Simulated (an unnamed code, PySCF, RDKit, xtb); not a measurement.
# GeSbH3F2: a search for the lowest isomer

Task: start from the formula GeSbH3F2, draw up candidate structures, narrow them down in stages, and characterise the one that lies lowest at 298.15 K.

The funnel: GFN2-xTB relaxations, single points with a density functional, relaxations at PBE0-D3(BJ)/def2-SVP, harmonic vibrations, and a last energy at a higher level. All values are calculated.

6 further runs of the same task are left out: 6 set aside as unsound or not needed.

**1. Candidates**

All bonding patterns within simple valence rules are listed by program: one Lewis structure each, at most two rings and one unusual centre or charged pair. O–O, O–halogen and N–halogen bonds and N–N–N chains are not drawn. That gives 6 candidates.

| label | SMILES | spin |
| --- | --- | --- |
| c067 | [F][SbH]([F])=[GeH2] | singlet |
| c079 | [F][Sb]([F])[GeH3] | singlet |
| c095 | [F][Ge-]([F])[SbH3+] | singlet |
| c368 | [F][GeH-][SbH2+][F] | singlet |
| c525 | [F][GeH]([F])[SbH2] | singlet |
| c572 | [F][GeH2][SbH][F] | singlet |

Candidates are built by distance geometry, with a force field where one applies, in up to four conformers (letters a to d). 16 starts with atoms placed at random are added, to find patterns that the rules miss.

**2. Search with GFN2-xTB**

All 22 starts are relaxed the same way. One of them, c095a (enumerated, embedded by distance geometry and UFF), in full:

The input, start.xyz:

```xyz
7
c095a
F     -1.470388    -0.620823    -0.442348
F     -1.573444    -2.499816     1.721919
Ge    -0.541068    -1.885250     0.454202
Sb     1.569099    -0.792027     1.556093
H      0.704768     0.402714     2.489808
H      2.287176    -0.255413    -0.019012
H      2.145724    -2.259422     2.303469
```

Command:

```console
$ xtb start.xyz --gfn 2 --opt
```

The log of the run (excerpt; [...] marks lines left out):

```text
* xtb version 6.7.1
[...]
          :  # basis functions                  31          :
[...]
          :  # electrons                        26          :
[...]
          :  Hamiltonian                  GFN2-xTB          :
[...]
          :  net charge                          0          :
          :  unpaired electrons                  0          :
[...]
   *** convergence criteria satisfied after 18 iterations ***
[...]
   *** GEOMETRY OPTIMIZATION CONVERGED AFTER 15 ITERATIONS ***
[...]
   *** convergence criteria satisfied after 3 iterations ***
[...]
         ::                     SUMMARY                     ::
         :::::::::::::::::::::::::::::::::::::::::::::::::::::
         :: total energy             -15.260645122250 Eh    ::
         :: gradient norm              0.000481836344 Eh/a0 ::
         :: HOMO-LUMO gap              4.191288041406 eV    ::
         ::.................................................::
         :: SCC energy               -15.273743522718 Eh    ::
         :: -> isotropic ES            0.017940574484 Eh    ::
         :: -> anisotropic ES          0.003212906423 Eh    ::
         :: -> anisotropic XC         -0.000776478502 Eh    ::
         :: -> dispersion             -0.004242799230 Eh    ::
         :: repulsion energy           0.013098400468 Eh    ::
         :: add. restraining           0.000000000000 Eh    ::
         :: total charge              -0.000000000000 e     ::
         :::::::::::::::::::::::::::::::::::::::::::::::::::::
[...]
        13        2.0000           -0.4109589             -11.1828 (HOMO)
        14                         -0.2569319              -6.9915 (LUMO)
[...]
     #   Z          covCN         q      C6AA      α(0)
     1   9 F        0.710    -0.322    12.590     4.190
     2   9 F        0.709    -0.323    12.595     4.191
     3  32 Ge       1.873     0.479   242.850    32.554
     4  51 Sb       3.281     0.300   362.675    36.254
     5   1 H        0.943    -0.024     3.504     2.926
     6   1 H        0.942    -0.055     4.209     3.207
     7   1 H        0.942    -0.055     4.222     3.212
[...]
     #   Z sym  total        # sym  WBO       # sym  WBO       # sym  WBO
 ---------------------------------------------------------------------------
     1   9 F    1.184 --     3 Ge   1.145
     2   9 F    1.184 --     3 Ge   1.145
     3  32 Ge   2.634 --     1 F    1.145     2 F    1.145     4 Sb   0.219
     4  51 Sb   2.952 --     7 H    0.907     6 H    0.906     5 H    0.895
                             3 Ge   0.219
     5   1 H    0.999 --     4 Sb   0.895
     6   1 H    0.997 --     4 Sb   0.906
     7   1 H    0.997 --     4 Sb   0.907
 ---------------------------------------------------------------------------
[...]
molecular dipole:
                 x           y           z       tot (Debye)
 q only:        1.458      -0.455      -0.331
   full:        1.182      -0.797      -0.646       3.977
molecular quadrupole (traceless):
[...]
          | TOTAL ENERGY              -15.260645122250 Eh   |
          | GRADIENT NORM               0.000481836344 Eh/α |
          | HOMO-LUMO GAP               4.191288041406 eV   |
           -------------------------------------------------
[...]
```

Hardware: 1 thread of Intel Xeon Platinum 8259CL at 2.50GHz (Skylake/Cascade Lake), shared host.

**3. What the search left**


| label | start | SMILES after | spin | energy (kcal/mol) | note |
| --- | --- | --- | --- | --- | --- |
| c095a | drawn | [F][Ge][F].[SbH3] ‡ | singlet | 0.0 | loosely bound |
| c525a | drawn and random | [F][GeH]([F])[SbH2] | singlet | 9.6 |  |
| c572a | drawn and random | [F][GeH2][SbH][F] | singlet | 10.2 |  |
| c079a | drawn | [F][Sb]([F])[GeH3] | singlet | 10.2 |  |
| c237 | random | [F][Ge]1[F][SbH]1.[H][H] ‡ | singlet | 11.5 | fell apart |
| c495 | random | [F][Ge]1[F][SbH]1.[H][H] ‡ | singlet | 12.6 | fell apart |
| c855 | random | [F][Ge]1[F][SbH]1.[H][H] ‡ | singlet | 14.2 | fell apart |
| c328 | random | [F][GeH].[F][SbH2] ‡ | singlet | 17.2 | fell apart |
| c368a | drawn | [F][GeH][SbH2][F] ‡ | singlet | 17.5 |  |
| c274 | random | [F][GeH].[F][SbH2] ‡ | singlet | 19.0 | fell apart |
| c891 | random | [F][Sb]1[F][GeH]1.[H][H] ‡ | singlet | 22.5 | fell apart |
| c243 | random | [F][Sb]1[F][GeH]1.[H][H] ‡ | singlet | 22.5 | fell apart |
| c067a | drawn | [F][SbH]([F])[GeH2] ‡ | singlet | 24.8 |  |
| c554 | random | [F][SbH][F].[GeH2] ‡ | singlet | 28.4 | loosely bound |
| c866 | random | [F][SbH][F].[GeH2] ‡ | singlet | 30.8 | loosely bound |
| c130 | random | [FH].[F][Ge][SbH2] ‡ | singlet | 37.1 | fell apart |
| c276 | random | [FH].[F][SbH][GeH] ‡ | singlet | 42.8 | loosely bound |
| c693 | random | [FH].[F][Sb][GeH2] ‡ | singlet | 50.9 | fell apart |
| c160 | random | [FH].[F][GeH].[SbH] ‡ | singlet | 59.0 | loosely bound |

‡ marks the bonded skeleton alone, with all bonds drawn single: no Lewis structure was assigned that passes a check against the bond lengths.

**4. Single points on the low minima**

A choice of the minima (the low ones first, few conformers of a pattern, up to a cap) and the lowest that fell apart get a single point at r2SCAN-D4/def2-SVP on the tight-binding geometry, and one at HF/STO-3G for comparison. The lowest singlets are also tried as triplets at the same geometry (label ending in t). The first, c095a:

The input, input.yaml:

```yaml
crystal:
  periodic: [false, false, false]
  atoms:
    - {symbol: F, position_ang: [-1.791677, -0.743341, -0.419750]}
    - {symbol: F, position_ang: [-1.891570, -2.496028, 1.602044]}
    - {symbol: Ge, position_ang: [-1.044223, -2.353929, -0.006420]}
    - {symbol: Sb, position_ang: [1.324922, -0.841981, 1.435622]}
    - {symbol: H, position_ang: [1.463959, 0.407627, 2.553348]}
    - {symbol: H, position_ang: [2.604950, -0.161161, 0.569030]}
    - {symbol: H, position_ang: [2.455506, -1.721224, 2.330257]}
basis:
  gaussian:
    orbitals: def2-SVP
output: {orbitals: {seedname: orbitals}}
hamiltonian:
  xc: r2scan
  dispersion: d4
scf:
  lower_state_search: off
```

Command:

```console
$ dft run input.yaml --threads 1 --pin off --max-ram 2610MiB --events-out events.jsonl --progress --plain --runs-dir runs
```

The log of the run (excerpt; [...] marks lines left out):

```text
Warning: RAYON_NUM_THREADS=1 ignored (pool sized by the plan → 1); use --threads N
Functional definition: r2SCAN
  name "r2SCAN"
[...]
1137 factors; their error is unknown
[...]
mean field -68528.11760523 eV, -2518.3618719657 hartree, gradient 8.4e-7 eV, S^2 0.000000; 0 other end points of the search recorded, 0 dependent functions left out
reference -68528.11761582 eV, -2518.3618723551 hartree; 38, 38 occupied and 63, 63 virtual orbitals, 1137 factors
Total energy: -68528.15343608 eV, -2518.3631887253 hartree
Checks for a lower state left out: stability, starts, cluster_reference, orbital_swaps, neighbouring_geometries, increment
```

Wall time 2.9 s (1 thread of Intel Xeon Platinum 8259CL at 2.50GHz (Skylake/Cascade Lake), shared host); peak memory 0.15 GiB.

Relative energies in kcal/mol, each column from its lowest structure that stays in one piece:

| label | SMILES | spin | GFN2-xTB | HF/STO-3G | r2SCAN-D4/def2-SVP |
| --- | --- | --- | --- | --- | --- |
| c525a | [F][GeH]([F])[SbH2] | singlet | 9.6 | 0.0 | 0.0 |
| c095a | [F][Ge][F].[SbH3] ‡ | singlet | 0.0 | 32.8 | 13.6 |
| c079a | [F][Sb]([F])[GeH3] | singlet | 10.2 | 1.7 | 14.3 |
| c572a | [F][GeH2][SbH][F] | singlet | 10.2 | 7.1 | 16.5 |
| c237 | [F][Ge]1[F][SbH]1.[H][H] ‡ | singlet | 11.5 | 83.7 | 36.4 |
| c368a | [F][GeH][SbH2][F] ‡ | singlet | 17.5 | 65.7 | 44.6 |
| c554 | [F][SbH][F].[GeH2] ‡ | singlet | 28.4 | 92.2 | 47.8 |
| c067a | [F][SbH]([F])[GeH2] ‡ | singlet | 24.8 | 83.0 | 49.4 |
| c866 | [F][SbH][F].[GeH2] ‡ | singlet | 30.8 | 95.4 | 54.1 |
| c525at | [F][GeH]([F])[SbH2] | triplet | – | – | 93.6 |
| c079at | [F][Sb]([F])[GeH3] | triplet | – | – | 93.6 |
| c095at | [F][Ge][F].[SbH3] ‡ | triplet | – | – | 94.8 |

‡ marks the bonded skeleton alone, with all bonds drawn single: no Lewis structure was assigned that passes a check against the bond lengths.

**5. Relaxing the best candidates**

4 candidates are relaxed at PBE0-D3(BJ)/def2-SVP (chosen among the lowest in one piece). The first, c525a:

The input, input.yaml:

```yaml
crystal:
  periodic: [false, false, false]
  atoms:
    - symbol: F
      position_ang: [-1.262540, -2.091511, 0.087228]
    - symbol: F
      position_ang: [-1.366303, -0.444734, 2.212872]
    - symbol: Ge
      position_ang: [-0.187546, -1.518259, 1.399469]
    - symbol: Sb
      position_ang: [1.558276, 0.052136, 0.265412]
    - symbol: H
      position_ang: [-0.412127, -2.737737, 2.331672]
    - symbol: H
      position_ang: [2.501510, -1.321285, -0.065973]
    - symbol: H
      position_ang: [2.362772, 0.147250, 1.761492]
basis:
  gaussian:
    orbitals: def2-SVP
magnetization:
  spin_polarized: false
relax:
  f_tol: 0.003
hamiltonian:
  xc: {name: PBE0}
  dispersion: d3bj
scf:
  lower_state_search: off
```

Command:

```console
$ dft run input.yaml --threads 1 --pin off --max-ram 2610MiB --events-out events.jsonl --progress --plain --runs-dir runs
```

The log of the run (excerpt; [...] marks lines left out):

```text
Warning: RAYON_NUM_THREADS=1 ignored (pool sized by the plan → 1); use --threads N
[...]
Functional definition: PBE0
  name "PBE0"
[...]
1141 factors; integrals over basis functions are off by at most 3.0e-4 eV
[...]
mean field -68516.37794668 eV, -2517.9304474715 hartree, gradient 5.4e-6 eV, S^2 0.000000; 0 other end points of the search recorded, 0 dependent functions left out
[...]
reference -68516.37797175 eV, -2517.9304483928 hartree; 38, 38 occupied and 63, 63 virtual orbitals, 1141 factors
relax step   1: F+E_penalty+E_count = -68516.50907884 eV  Δ(F+E_penalty+E_count) = +0.000e0 eV  max|allowed force component| = 3.014e0 eV/Å  Δτ_max = 0.0000 Å  (15 SCF iters, accepted)
[...]
relax step   6: F+E_penalty+E_count = -68516.85679553 eV  Δ(F+E_penalty+E_count) = -5.326e-3 eV  max|allowed force component| = 1.713e-2 eV/Å  Δτ_max = 0.0392 Å  (20 SCF iters, accepted)
[...]
relax step   7: F+E_penalty+E_count = -68516.85687915 eV  Δ(F+E_penalty+E_count) = -8.362e-5 eV  max|allowed force component| = 2.034e-3 eV/Å  Δτ_max = 0.0069 Å  (13 SCF iters, accepted)
Total energy: -68516.85690492 eV, -2517.9480488621 hartree
Atom 0 at    -1.295811    -2.082522     0.042346 Å, force    -0.000092    -0.000016    -0.000523 eV/Å
Atom 1 at    -1.414437    -0.398582     2.201134 Å, force    -0.000846     0.000492    -0.000294 eV/Å
Atom 2 at    -0.331479    -1.455700     1.345822 Å, force     0.000183    -0.001145     0.001202 eV/Å
Atom 3 at     1.562810     0.009351     0.308721 Å, force     0.001163    -0.001987     0.002034 eV/Å
Atom 4 at    -0.050515    -2.641511     2.285746 Å, force     0.000009     0.000882    -0.000240 eV/Å
Atom 5 at     2.426233    -1.430909    -0.050671 Å, force    -0.000417     0.001651    -0.000769 eV/Å
Atom 6 at     2.297241     0.085734     1.859075 Å, force    -0.000000     0.000124    -0.001410 eV/Å
Dipole moment:     0.636358     0.026666     0.014090 e Å
Checks for a lower state left out: stability, starts, cluster_reference, orbital_swaps, neighbouring_geometries, increment
```

It took 37 s on 1 thread of Intel Xeon Platinum 8259CL at 2.50GHz (Skylake/Cascade Lake), shared host; peak memory 0.23 GiB.

Energy change by step (eV): 0.0000, -0.2440, -0.2933, -0.3094, -0.3424, -0.3477, -0.3478.

After the run. Bond lengths: F1–Ge3 1.738 Å, F2–Ge3 1.738 Å, Ge3–Sb4 2.610 Å, Ge3–H5 1.539 Å, Sb4–H6 1.717 Å, Sb4–H7 1.717 Å. Angles: F1–Ge3–F2 104.0°, F1–Ge3–Sb4 107.9°, F2–Ge3–Sb4 107.8°, F1–Ge3–H5 106.3°, F2–Ge3–H5 106.4°, Sb4–Ge3–H5 122.9°, Ge3–Sb4–H6 88.7°, Ge3–Sb4–H7 88.7°, H6–Sb4–H7 90.6°.

**6. The relaxed candidates**

| label | spin | r2SCAN-D4/def2-SVP (kcal/mol) | PBE0-D3(BJ)/def2-SVP, relaxed (kcal/mol) | time |
| --- | --- | --- | --- | --- |
| c525a | singlet | 0.0 | 0.0 | 37 s |
| c095a | singlet | 13.6 | 16.8 | 2.1 min |
| c572a | singlet | 16.5 | 17.5 | 64 s |
| c079a | singlet | 14.3 | 19.0 | 42 s |

c525a: Bond lengths: F1–Ge3 1.738 Å, F2–Ge3 1.738 Å, Ge3–Sb4 2.610 Å, Ge3–H5 1.539 Å, Sb4–H6 1.717 Å, Sb4–H7 1.717 Å. Angles: F1–Ge3–F2 104.0°, F1–Ge3–Sb4 107.9°, F2–Ge3–Sb4 107.8°, F1–Ge3–H5 106.3°, F2–Ge3–H5 106.4°, Sb4–Ge3–H5 122.9°, Ge3–Sb4–H6 88.7°, Ge3–Sb4–H7 88.7°, H6–Sb4–H7 90.6°.

c095a: Bond lengths: F1–Ge3 1.762 Å, F2–Ge3 1.774 Å, Sb4–H5 1.700 Å, Sb4–H6 1.709 Å, Sb4–H7 1.704 Å. Angles: F1–Ge3–F2 96.4°, H5–Sb4–H6 95.2°, H5–Sb4–H7 94.9°, H6–Sb4–H7 94.6°.

c572a: Bond lengths: F1–Ge3 1.753 Å, F2–Sb4 1.958 Å, Ge3–Sb4 2.637 Å, Ge3–H5 1.539 Å, Ge3–H6 1.540 Å, Sb4–H7 1.723 Å. Angles: F1–Ge3–Sb4 107.0°, F2–Sb4–Ge3 88.0°, F1–Ge3–H5 106.7°, F1–Ge3–H6 106.3°, Sb4–Ge3–H5 113.2°, Sb4–Ge3–H6 111.8°, F2–Sb4–H7 94.8°, Ge3–Sb4–H7 89.7°, H5–Ge3–H6 111.4°.

c079a: Bond lengths: F1–Sb4 1.940 Å, F2–Sb4 1.940 Å, Ge3–Sb4 2.643 Å, Ge3–H5 1.540 Å, Ge3–H6 1.540 Å, Ge3–H7 1.535 Å. Angles: F1–Sb4–F2 96.0°, F1–Sb4–Ge3 90.8°, F2–Sb4–Ge3 90.8°, Sb4–Ge3–H5 110.1°, Sb4–Ge3–H6 110.1°, Sb4–Ge3–H7 107.2°, H5–Ge3–H6 109.0°, H5–Ge3–H7 110.2°, H6–Ge3–H7 110.2°.

**7. Harmonic analysis of the finalists**

The lowest few in one piece go on as finalists (c079a drops out). Harmonic vibrations at PBE0-D3(BJ)/def2-SVP test each finalist and give the zero-point energy and the thermal terms. The first, c525a:

The input, input.yaml:

```yaml
crystal:
  periodic: [false, false, false]
  atoms:
    - {symbol: F, position_ang: [-1.295811, -2.082522, 0.042346]}
    - {symbol: F, position_ang: [-1.414437, -0.398582, 2.201134]}
    - {symbol: Ge, position_ang: [-0.331479, -1.455700, 1.345822]}
    - {symbol: Sb, position_ang: [1.562810, 0.009351, 0.308721]}
    - {symbol: H, position_ang: [-0.050515, -2.641511, 2.285746]}
    - {symbol: H, position_ang: [2.426233, -1.430909, -0.050671]}
    - {symbol: H, position_ang: [2.297241, 0.085734, 1.859075]}
basis:
  gaussian: {orbitals: def2-SVP}
total_charge: 0
hamiltonian: {xc: pbe0, dispersion: d3bj}
scf: {lower_state_search: off}
phonons: {}
```

Command:

```console
$ dft run input.yaml --threads 1 --pin off --max-ram 2610MiB --events-out events.jsonl --progress --plain --runs-dir runs
```

The log of the run (excerpt; [...] marks lines left out):

```text
Warning: RAYON_NUM_THREADS=1 ignored (pool sized by the plan → 1); use --threads N
Functional definition: PBE0
  name "PBE0"
[...]
1145 factors; integrals over basis functions are off by at most 3.1e-4 eV
[...]
mean field -68516.72401124 eV, -2517.9431651094 hartree, gradient 3.4e-6 eV, S^2 0.000000; 0 other end points of the search recorded, 0 dependent functions left out
[...]
reference -68516.72403700 eV, -2517.9431660560 hartree; 38, 38 occupied and 63, 63 virtual orbitals, 1145 factors
[...]
1145 factors; integrals over basis functions are off by at most 3.1e-4 eV
mean field -68516.72396462 eV, -2517.9431633961 hartree, gradient 1.5e-6 eV, S^2 0.000000; 0 other end points of the search recorded, 0 dependent functions left out
[...]
reference -68516.72399038 eV, -2517.9431643429 hartree; 38, 38 occupied and 63, 63 virtual orbitals, 1145 factors
[...]
Total energy: -68516.85691478 eV, -2517.9480492245 hartree
Atom 0 at    -1.295811    -2.082522     0.042346 Å, force    -0.000078    -0.000008    -0.000527 eV/Å
Atom 1 at    -1.414437    -0.398582     2.201134 Å, force    -0.000834     0.000499    -0.000305 eV/Å
Atom 2 at    -0.331479    -1.455700     1.345822 Å, force     0.000143    -0.001172     0.001232 eV/Å
Atom 3 at     1.562810     0.009351     0.308721 Å, force     0.001158    -0.001984     0.002020 eV/Å
Atom 4 at    -0.050515    -2.641511     2.285746 Å, force     0.000016     0.000887    -0.000248 eV/Å
Atom 5 at     2.426233    -1.430909    -0.050671 Å, force    -0.000414     0.001653    -0.000772 eV/Å
Atom 6 at     2.297241     0.085734     1.859075 Å, force     0.000009     0.000125    -0.001400 eV/Å
Dipole moment:     0.636358     0.026666     0.014089 e Å
Vibrations: 80.15 106.89 137.37 225.06 251.12 525.27 542.04 698.62 728.41 729.84 735.03 840.94 1959.87 1966.66 2157.82 cm⁻¹, zero-point energy 0.724383 eV
Checks for a lower state left out: stability, starts, cluster_reference, orbital_swaps, neighbouring_geometries, increment
```

Run time: 3.3 min. Hardware: 1 thread of Intel Xeon Platinum 8259CL at 2.50GHz (Skylake/Cascade Lake), shared host; peak memory 0.24 GiB.

**8. Thermal terms of the finalists**

At 298.15 K and 1 atm, ideal gas, rigid rotor and harmonic oscillator:

| label | SMILES | spin | point group | lowest mode (cm⁻¹) | zero-point (kcal/mol) | G − E (kcal/mol) |
| --- | --- | --- | --- | --- | --- | --- |
| c525a | [F][GeH]([F])[SbH2] | singlet | Cs | 80 | 16.7 | -4.3 |
| c095a | [F][Ge][F].[SbH3] ‡ | singlet | C1 | 51 | 15.4 | -7.6 |
| c572a | [F][GeH2][SbH][F] | singlet | C1 | 32 | 17.1 | -4.9 |

Chiral structures get −RT ln 2 for their mirror image.

‡ marks the bonded skeleton alone, with all bonds drawn single: no Lewis structure was assigned that passes a check against the bond lengths.

**9. Last filter: a higher level**

Each finalist gets a single point at CCSD(T)/def2-SVP + MP2/def2-TZVPP - MP2/def2-SVP.

c525a, CCSD(T)/def2-SVP:

input.yaml, as its differences from that of step 7:

```diff
@@ -12,5 +12,2 @@
   gaussian: {orbitals: def2-SVP}
-total_charge: 0
-hamiltonian: {xc: pbe0, dispersion: d3bj}
-scf: {lower_state_search: off}
-phonons: {}
+correlation: {method: ccsd_t, frozen_orbitals: {Sb: 4, Ge: 9, F: 1, H: 0}}
```

Command:

```console
$ dft run input.yaml --threads 1 --pin off --max-ram 2610MiB --events-out events.jsonl --progress --plain --runs-dir runs
```

The log of the run (excerpt; [...] marks lines left out):

```text
Warning: RAYON_NUM_THREADS=1 ignored (pool sized by the plan → 1); use --threads N
Functional definition: HF
  name "HF"
[...]
1054 factors; integrals over basis functions are off by at most 1.3e-3 eV
[...]
mean field -68433.57060665 eV, -2514.8873338541 hartree, gradient 2.9e-6 eV, S^2 0.000000; 0 other end points of the search recorded, 0 dependent functions left out
15 core orbitals not correlated: weight in the atoms' cores, before any rotation towards them, 1.000 or more for the frozen orbitals, at most 0.000 for the correlated occupied ones
reference -68433.57060665 eV, -2514.8873338541 hartree; 23, 23 occupied and 63, 63 virtual orbitals, 1054 factors
second order -19.57444711 eV of doubles, -0.00000000 eV of singles
cycle   1  -19.48891177 eV  change    8.6e-2 eV  update   1.2e-1
[...]
cycle   9  -20.15971257 eV  change   -3.0e-5 eV  update   2.7e-5
perturbative correction -0.45153593 eV, -0.0165936393 hartree
Total energy: -68454.18185514 eV, -2515.6447832655 hartree
```

Wall time 23 s (1 thread of Intel Xeon Platinum 8259CL at 2.50GHz (Skylake/Cascade Lake), shared host); peak memory 0.48 GiB.

**10. c525a at MP2/def2-TZVPP**

input.yaml, as its differences from that of step 9:

```diff
@@ -11,3 +11,6 @@
 basis:
-  gaussian: {orbitals: def2-SVP}
-correlation: {method: ccsd_t, frozen_orbitals: {Sb: 4, Ge: 9, F: 1, H: 0}}
+  gaussian:
+    orbitals: def2-TZVPP
+correlation:
+  method: mp2
+  frozen_orbitals: {Sb: 4, Ge: 9, F: 1, H: 0}
```

Command:

```console
$ dft run input.yaml --threads 1 --pin off --max-ram 2610MiB --events-out events.jsonl --progress --plain --runs-dir runs
```

The log of the run:

```text
Warning: RAYON_NUM_THREADS=1 ignored (pool sized by the plan → 1); use --threads N
Functional definition: HF
  name "HF"
  exchange = exact_x
  correlation = 0
1420 factors; integrals over basis functions are off by at most 8.1e-4 eV
mean field evaluation 1: about -68444.8116 eV, gradient 4.0e1 eV
mean field evaluation 2: about -68444.9772 eV, gradient 4.1e1 eV
mean field evaluation 4: about -68448.1278 eV, gradient 2.7e0 eV
mean field evaluation 8: about -68448.1819 eV, gradient 3.5e-1 eV
mean field -68448.18231529 eV, -2515.4243042427 hartree, gradient 3.5e-6 eV, S^2 0.000000; 0 other end points of the search recorded, 0 dependent functions left out
15 core orbitals not correlated: weight in the atoms' cores, before any rotation towards them, 1.000 or more for the frozen orbitals, at most 0.000 for the correlated occupied ones
reference -68448.18231529 eV, -2515.4243042427 hartree; 23, 23 occupied and 164, 164 virtual orbitals, 1420 factors
second order -30.10305061 eV of doubles, -0.00000000 eV of singles
Total energy: -68478.28536590 eV, -2516.5305709479 hartree
```

Run time: 11 s. Hardware: 1 thread of Intel Xeon Platinum 8259CL at 2.50GHz (Skylake/Cascade Lake), shared host; peak memory 0.46 GiB.

[end of part 1 of 2]
